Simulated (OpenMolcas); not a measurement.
**One shape, several levels: doublet SnTe+**

Aim: a comparison of 6 runs (UHF/STO-3G, U-r2SCAN/def2-TZVPPD, UBHLYP/def2-TZVPPD, UPBE0/def2-TZVPPD, USVWN5/def2-TZVPPD, UTPSS/def2-TZVPPD) of doublet SnTe+. 

The results are computed with OpenMolcas 26.06.

2 further runs of the same task are left out: 2 set aside as unsound or not needed.

## (1) The system as given

The species is SnTe+ (2 atoms), meant as a doublet with charge +1. SMILES of the parent species: `[Sn][Te]`. The coordinates come from a PBE0-D4/def2-TZVP relaxation. That shape belongs to the parent species and isn't relaxed for this state.

Bond lengths: Sn1–Te2 2.518 Å.

## (2) The energy at UHF/STO-3G (run 1)

Input file mol.input:

```
&GATEWAY
BasLib=$CurrDir
Coord
2
angstrom
Sn       0.000000       0.000000       0.009440
Te       0.000000       0.000000       2.527330
Basis=STO-3G
Group=NoSym
&SEWARD
&SCF
UHF
Charge=1
Spin=2
Thresholds=1e-10 1e-07 1e-07 1e-05
PrOrbitals=1 1
```

The basis set STO-3G is read from a file made from the Basis Set Exchange's data (not shown).

Launch:

```console
$ export MOLCAS_MEM=1860
$ pymolcas mol.input > mol.log
```

Standard output:

```text
--- Start Module: gateway ---
[...]
--- Stop Module: gateway /rc=_RC_ALL_IS_WELL_ ---
--- Start Module: seward ---
[...]
      Basis functions           54
--- Stop Module: seward /rc=_RC_ALL_IS_WELL_ ---
[...]
--- Start Module: scf ---
[...]
       Convergence after  46 Iterations
[...]
::    Total SCF energy                             -12510.2688221269
[...]
      Total spin, S                                     0.8970482278
[...]
      Total electronic charge=  101.000000
      Total            charge=    1.000000
[...]
      Dipole Moment (debye):
      Origin of the operator (angstrom)=    0.0000    0.0000    1.3188
                   X=  2.7177E-15               Y=  4.1510E-15               Z= -4.3312E+00           Total=  4.3312E+00
      Center of Charge (angstrom)
[...]
--- Stop Module: scf /rc=_RC_ALL_IS_WELL_ ---
[...]
```

Wall time 4.2 s (1 thread of Arm Neoverse V1, shared host); peak memory 0.39 GiB.

## (3) A single-point energy at U-r2SCAN/def2-TZVPPD (core potential) (run 2)

Input file calc.input:

```
* SnTe Kohn-Sham DFT

&GATEWAY
  BasLib = $CurrDir
  Coord
  2
  angstrom
  Sn       0.000000       0.000000       0.009440
  Te       0.000000       0.000000       2.527330
  Basis = def2-TZVPPD
  Group = NoSym

&SEWARD
  GridInput
  Grid=UltraFine
  End of Grid

&SCF
  UHF
  Charge = 1
  Spin = 2
  KSDFT = 2
  1.0 MGGA_X_R2SCAN
  1.0 MGGA_C_R2SCAN
  Thresholds = 1e-10 1e-07 1e-07 1e-05
  PrOrbitals = 1 2
```

The basis set def2-TZVPPD is read from a file made from the Basis Set Exchange's data (not shown).

Launch:

```console
$ export MOLCAS_MEM=1860
$ pymolcas calc.input > calc.log
```

Standard output:

```text
--- Start Module: gateway ---
[...]
--- Stop Module: gateway /rc=_RC_ALL_IS_WELL_ ---
--- Start Module: seward ---
[...]
      Basis functions          115
--- Stop Module: seward /rc=_RC_ALL_IS_WELL_ ---
[...]
--- Start Module: scf ---
[...]
       Convergence after  31 Iterations
[...]
::    Total KS-DFT energy                            -482.2522071618
[...]
      Total spin, S                                     0.5044496642
[...]
      Total electronic charge=   45.000000
      Total            charge=    1.000000
[...]
      Dipole Moment (debye):
      Origin of the operator (angstrom)=    0.0000    0.0000    1.3188
                   X= -1.5456E-14               Y=  8.8030E-15               Z= -2.0395E+00           Total=  2.0395E+00
      Center of Charge (angstrom)
[...]
--- Stop Module: scf /rc=_RC_ALL_IS_WELL_ ---
[...]
```

It took 71 s on 1 thread of Arm Neoverse V1, shared host; peak memory 0.7 GiB.

Runs 3 to 5 aren't shown in full; the table further down has their settings and results.

## (4) A single-point energy at UTPSS/def2-TZVPPD (core potential) (run 6)

Input file job.inp:

```
&GATEWAY
  BASLIB=$CurrDir
  BASISSET
  Sn.def2-TZVPPD....
  Sn1 0.000000 0.000000 0.009440 angstrom
  End of Basis
  BASISSET
  Te.def2-TZVPPD....
  Te2 0.000000 0.000000 2.527330 angstrom
  End of Basis

&SEWARD
  GRIDINPUT
  Grid=UltraFine
  End of Grid

&SCF
  UHF
  CHARGE=1
  SPIN=2
  KSDFT=2
  1.0 MGGA_X_TPSS
  1.0 MGGA_C_TPSS
  THRESHOLDS=1e-10 1e-07 1e-07 1e-05
  PRORBITALS=1 2
```

The basis set def2-TZVPPD is read from a file made from the Basis Set Exchange's data (not shown).

Launch:

```console
$ export MOLCAS_MEM=1860
$ pymolcas job.inp > job.log
```

Standard output:

```text
--- Start Module: gateway ---
[...]
--- Stop Module: gateway /rc=_RC_ALL_IS_WELL_ ---
--- Start Module: seward ---
[...]
      Basis functions          115
--- Stop Module: seward /rc=_RC_ALL_IS_WELL_ ---
[...]
--- Start Module: scf ---
[...]
       Convergence after  30 Iterations
[...]
::    Total KS-DFT energy                            -481.8805829814
[...]
      Total spin, S                                     0.5023175975
[...]
      Total electronic charge=   45.000000
      Total            charge=    1.000000
[...]
      Dipole Moment (debye):
      Origin of the operator (angstrom)=    0.0000    0.0000    1.3188
                   X=  5.7991E-16               Y=  6.2519E-15               Z= -2.0440E+00           Total=  2.0440E+00
      Center of Charge (angstrom)
[...]
--- Stop Module: scf /rc=_RC_ALL_IS_WELL_ ---
[...]
```

It took 71 s on 1 thread of Arm Neoverse V1, shared host; peak memory 0.7 GiB.

## (5) All runs side by side

```csv
run,level,integration grid,energy (Eh),HOMO energy (eV),LUMO energy (eV),⟨S²⟩,wall time
1,UHF/STO-3G,–,-12510.268822,-12.00,-3.96,1.702,4.2 s
2,U-r2SCAN/def2-TZVPPD (core potential),UltraFine,-482.252207,-11.82,-11.19,0.759,71 s
3,UBHLYP/def2-TZVPPD (core potential),UltraFine,-481.948705,-13.20,-9.55,0.756,42 s
4,UPBE0/def2-TZVPPD (core potential),UltraFine,-482.086809,-12.46,-10.47,0.756,43 s
5,USVWN5/def2-TZVPPD (core potential),UltraFine,-481.357935,-11.86,-11.79,0.752,30 s
6,UTPSS/def2-TZVPPD (core potential),UltraFine,-481.880583,-11.64,-11.36,0.755,71 s
```

## (6) Results

| quantity | value |
| --- | --- |
| run 6: total energy | -481.88058 Eh |
| run 6: HOMO energy (highest over α and β) | -11.64 eV |
| run 6: LUMO energy (lowest over α and β) | -11.36 eV |
| run 6: ⟨S²⟩ | 0.755 |

What this shows: Totals of different functionals can't be ranked against each other. Some runs of one species differ in core potentials or relativity; totals across that change don't compare. In run 1 the basis is minimal, so the values are rough. In run 1 relativity is left out where basis or elements ask for it. Spin contamination of the reference: run 1 ⟨S²⟩ = 1.70. Where it is this large, the reference is a mixture of spin states, and values that rest on it are in doubt. All runs together took 4.4 min, the longest 71 s.
